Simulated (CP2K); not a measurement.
**GaHClOF (SMILES [OH][Ga]([F])[Cl]) at BLYP-D3(BJ)/DZVP-MOLOPT-SR-GTH (core potential)**

Aim: the energy change on altering one bond length of GaHClOF at BLYP-D3(BJ)/DZVP-MOLOPT-SR-GTH (core potential), from 2 runs. 

The calculation is run with CP2K 2026.2.

## Step 1: The molecule

GaHClOF: 5 atoms, total charge 0, spin state singlet. As SMILES, `[OH][Ga]([F])[Cl]`. The shape is that of a PBE0-D4/def2-TZVP optimisation. This is one conformer, not always the lowest.

Bond lengths: O1–Ga2 1.761 Å, Ga2–F3 1.733 Å, Ga2–Cl4 2.115 Å, O1–H5 0.961 Å. Angles: O1–Ga2–F3 117.4°, O1–Ga2–Cl4 124.1°, F3–Ga2–Cl4 118.5°, Ga2–O1–H5 113.2°.

## Step 2: The energy at BLYP-D3(BJ)/DZVP-MOLOPT-SR-GTH (core potential)

Input file gas.inp:

```
&GLOBAL
  PROJECT gas
  RUN_TYPE ENERGY
  PRINT_LEVEL MEDIUM
&END GLOBAL

&FORCE_EVAL
  METHOD QS
  &DFT
    BASIS_SET_FILE_NAME BASIS_MOLOPT
    POTENTIAL_FILE_NAME GTH_POTENTIALS
    &QS
      METHOD GPW
      EPS_DEFAULT 1.0E-10
    &END QS
    # real-space grids
    &MGRID
      CUTOFF 400
      REL_CUTOFF 50
      NGRIDS 4
    &END MGRID
    # isolated system
    &POISSON
      PERIODIC NONE
      POISSON_SOLVER WAVELET
    &END POISSON
    &SCF
      SCF_GUESS ATOMIC
      EPS_SCF 1.0E-06
      MAX_SCF 80
      ADDED_MOS 3
      &DIAGONALIZATION
        ALGORITHM STANDARD
      &END DIAGONALIZATION
      &MIXING
        METHOD BROYDEN_MIXING
        ALPHA 0.4
        NBUFFER 8
      &END MIXING
    &END SCF
    &XC
      &XC_FUNCTIONAL BLYP
      &END XC_FUNCTIONAL
      &VDW_POTENTIAL
        POTENTIAL_TYPE PAIR_POTENTIAL
        &PAIR_POTENTIAL
          TYPE DFTD3(BJ)
          PARAMETER_FILE_NAME dftd3.dat
          REFERENCE_FUNCTIONAL BLYP
          R_CUTOFF 15
        &END PAIR_POTENTIAL
      &END VDW_POTENTIAL
    &END XC
    &PRINT
      &MOMENTS
        PERIODIC F
        REFERENCE COM
        MAX_MOMENT 1
      &END MOMENTS
      &MO ON
        ENERGIES T
        OCCUPATION_NUMBERS T
        NDIGITS 6
        &EACH
          QS_SCF 0
        &END EACH
        ADD_LAST NUMERIC
      &END MO
      &HIRSHFELD OFF
      &END HIRSHFELD
    &END PRINT
  &END DFT
  # structure
  &SUBSYS
    # vacuum box
    &CELL
      ABC 13.6 13.6 13.6
      PERIODIC NONE
    &END CELL
    &COORD
      O      6.114150     5.232000     7.664400
      Ga     6.550250     6.638900     6.699800
      F      6.183750     6.588600     5.007200
      Cl     7.485850     8.368000     7.479300
      H      6.343550     5.323500     8.592800
    &END COORD
    &KIND O
      BASIS_SET DZVP-MOLOPT-SR-GTH-q6
      POTENTIAL GTH-BLYP-q6
    &END KIND
    &KIND Ga
      BASIS_SET DZVP-MOLOPT-SR-GTH-q13
      POTENTIAL GTH-BLYP-q13
    &END KIND
    &KIND F
      BASIS_SET DZVP-MOLOPT-SR-GTH-q7
      POTENTIAL GTH-BLYP-q7
    &END KIND
    &KIND Cl
      BASIS_SET DZVP-MOLOPT-SR-GTH-q7
      POTENTIAL GTH-BLYP-q7
    &END KIND
    &KIND H
      BASIS_SET DZVP-MOLOPT-SR-GTH-q1
      POTENTIAL GTH-BLYP-q1
    &END KIND
  &END SUBSYS
&END FORCE_EVAL
```

Run with:

```sh
$ OMP_NUM_THREADS=1 cp2k.psmp gas.inp > gas.out
```

Standard output:

```text
CP2K| version string:                                       CP2K version 2026.2
[...]
 GLOBAL| Method name                                                        CP2K
[...]
 GLOBAL| Run type                                                         ENERGY
[...]
 DFT| Spin restricted Kohn-Sham (RKS) calculation                            RKS
 DFT| Multiplicity                                                             1
[...]
 DFT| Charge                                                                   0
[...]
 FUNCTIONAL| BECKE88:
 FUNCTIONAL| LYP:
[...]
 QS| Method:                                                                 GPW
[...]
 QS| Density cutoff [a.u.]:                                                200.0
[...]
 QS| Relative density cutoff [a.u.]:                                        25.0
[...]
                             - Atoms:                                          5
[...]
                             - Spherical basis functions:                     69
[...]
 Number of electrons:                                                         34
[...]
     1 NoMix/Diag. 0.40E+00    6.9     1.51822513      -130.0887886781 -1.30E+02
[...]
    57 Broy./Diag. 0.40E+00    7.1     0.00000005      -130.2977723164 -1.32E-06
  *** SCF run converged in    57 steps ***
[...]
  Overlap energy of the core charge distribution:               0.00000008976208
  Self energy of the core charge distribution:               -238.77791289589288
  Core Hamiltonian energy:                                     67.80485193786187
  Hartree energy:                                              62.30135138585568
  Exchange-correlation energy:                                -21.61951143105924
  Dispersion energy:                                           -0.00655140292574
  Total energy:                                              -130.29777231639824
[...]
                     Mulliken Population Analysis
 #  Atom  Element  Kind  Atomic population                           Net charge
       1     O        1          6.330174                             -0.330174
       2     Ga       2         12.314096                              0.685904
       3     F        3          7.348472                             -0.348472
       4     Cl       4          7.136549                             -0.136549
       5     H        5          0.870709                              0.129291
 # Total charge                             34.000000                 -0.000000
[...]
  Dipole moment [Debye]
    X=  0.4628884E+00 Y=  0.3793134E-01 Z=  0.2231304E+01  Total=      2.2791279
 ENERGY| Total FORCE_EVAL ( QS ) energy [hartree]           -130.297772316398238
[...]
```

Run time: 6.5 min. Hardware: 1 thread of Intel Xeon 6975P-C (Granite Rapids), shared host; peak memory 3.8 GiB.

## Step 3: The distorted shape at the same level

Input file mol.inp:

```
&FORCE_EVAL
 METHOD Quickstep
 &DFT
  BASIS_SET_FILE_NAME BASIS_MOLOPT
  POTENTIAL_FILE_NAME GTH_POTENTIALS
  &QS
   METHOD GPW
   EPS_DEFAULT 1.0E-10
  &END
  &MGRID
   CUTOFF 400
   REL_CUTOFF 50
   NGRIDS 4
  &END
  &POISSON
   PERIODIC NONE
   POISSON_SOLVER WAVELET
  &END
  &SCF
   SCF_GUESS ATOMIC
   EPS_SCF 1.0E-06
   MAX_SCF 100
   ADDED_MOS 10
   &DIAGONALIZATION
    ALGORITHM STANDARD
   &END
   &MIXING
    METHOD BROYDEN_MIXING
    ALPHA 0.3
    NBUFFER 8
   &END
  &END
  &XC
   &XC_FUNCTIONAL BLYP
   &END
   &VDW_POTENTIAL
    POTENTIAL_TYPE PAIR_POTENTIAL
    &PAIR_POTENTIAL
     TYPE DFTD3(BJ)
     PARAMETER_FILE_NAME dftd3.dat
     REFERENCE_FUNCTIONAL BLYP
     R_CUTOFF 15
    &END
   &END
  &END
  &PRINT
   &MOMENTS
    PERIODIC F
    REFERENCE COM
    MAX_MOMENT 1
   &END
   &MO ON
    ENERGIES T
    OCCUPATION_NUMBERS T
    NDIGITS 6
    &EACH
     QS_SCF 0
    &END
    ADD_LAST NUMERIC
   &END
   &HIRSHFELD OFF
   &END
  &END
 &END
 &SUBSYS
  &CELL
   ABC 13.7 13.7 13.7
   PERIODIC NONE
  &END
  &COORD
   UNIT bohr
   O     -0.8424626    -2.3179872     0.8090541
   Ga    -0.0183530     0.3406685    -1.0137757
   F     -0.7109376     0.2456153    -4.2123261
   Cl     1.7496747     3.6081939     0.4592658
   H     -0.3439302    -2.1191389     2.8266523
  &END
  &TOPOLOGY
   &CENTER_COORDINATES
   &END
  &END
  &KIND O
   BASIS_SET DZVP-MOLOPT-SR-GTH-q6
   POTENTIAL GTH-BLYP-q6
  &END
  &KIND Ga
   BASIS_SET DZVP-MOLOPT-SR-GTH-q13
   POTENTIAL GTH-BLYP-q13
  &END
  &KIND F
   BASIS_SET DZVP-MOLOPT-SR-GTH-q7
   POTENTIAL GTH-BLYP-q7
  &END
  &KIND Cl
   BASIS_SET DZVP-MOLOPT-SR-GTH-q7
   POTENTIAL GTH-BLYP-q7
  &END
  &KIND H
   BASIS_SET DZVP-MOLOPT-SR-GTH-q1
   POTENTIAL GTH-BLYP-q1
  &END
 &END
&END

&GLOBAL
 PROJECT_NAME mol
 RUN_TYPE ENERGY
 PRINT_LEVEL MEDIUM
&END
```

Run with:

```sh
$ OMP_NUM_THREADS=1 cp2k.psmp -i mol.inp > mol.out 2>&1
```

Standard output:

```text
CP2K| version string:                                       CP2K version 2026.2
[...]
 GLOBAL| Method name                                                        CP2K
[...]
 GLOBAL| Run type                                                         ENERGY
[...]
 DFT| Spin restricted Kohn-Sham (RKS) calculation                            RKS
 DFT| Multiplicity                                                             1
[...]
 DFT| Charge                                                                   0
[...]
 FUNCTIONAL| BECKE88:
 FUNCTIONAL| LYP:
[...]
 QS| Method:                                                                 GPW
[...]
 QS| Density cutoff [a.u.]:                                                200.0
[...]
 QS| Relative density cutoff [a.u.]:                                        25.0
[...]
                             - Atoms:                                          5
[...]
                             - Spherical basis functions:                     69
[...]
 Number of electrons:                                                         34
[...]
     1 NoMix/Diag. 0.30E+00    7.1     1.51437969      -130.0422666721 -1.30E+02
[...]
    95 Broy./Diag. 0.30E+00    6.6     0.00000064      -130.2857647619  2.01E-07
  *** SCF run converged in    95 steps ***
[...]
  Overlap energy of the core charge distribution:               0.00000006246549
  Self energy of the core charge distribution:               -238.77791289589288
  Core Hamiltonian energy:                                     67.61380546461015
  Hartree energy:                                              62.44662115562599
  Exchange-correlation energy:                                -21.56173631953341
  Dispersion energy:                                           -0.00654222914502
  Total energy:                                              -130.28576476186967
[...]
                     Mulliken Population Analysis
 #  Atom  Element  Kind  Atomic population                           Net charge
       1     O        1          6.402398                             -0.402398
       2     Ga       2         12.317227                              0.682773
       3     F        3          7.349014                             -0.349014
       4     Cl       4          7.138789                             -0.138789
       5     H        5          0.792573                              0.207427
 # Total charge                             34.000000                  0.000000
[...]
  Dipole moment [Debye]
    X=  0.4593520E+00 Y= -0.4230669E-01 Z=  0.2395807E+01  Total=      2.4398121
 ENERGY| Total FORCE_EVAL ( QS ) energy [hartree]           -130.285764761869672
[...]
```

Wall time 11 min (1 thread of Intel Xeon 6975P-C (Granite Rapids), shared host); peak memory 3.8 GiB.

## Step 4: What came out

Level: BLYP-D3(BJ)/DZVP-MOLOPT-SR-GTH (core potential).

| quantity | value |
| --- | --- |
| first shape: total energy | -130.29777 Eh |
| first shape: dipole moment | 2.28 D |
| first shape: HOMO energy | -7.98 eV |
| first shape: LUMO energy | -2.75 eV |
| first shape: HOMO–LUMO gap | 5.23 eV |
| first shape: dispersion energy | -17.20 kJ/mol |
| distorted shape: total energy | -130.28576 Eh |
| distorted shape: dipole moment | 2.44 D |
| distorted shape: HOMO energy | -7.89 eV |
| distorted shape: LUMO energy | -2.77 eV |
| distorted shape: HOMO–LUMO gap | 5.12 eV |
| distorted shape: dispersion energy | -17.18 kJ/mol |
| energy change with the O1–H5 bond stretched from 0.961 to 1.105 Å | 0.327 eV |

In words: With the O1–H5 bond stretched from 0.961 to 1.105 Å the energy rises by 0.33 eV (7.5 kcal/mol). The first shape isn't relaxed at this level, so the change isn't measured from a minimum.
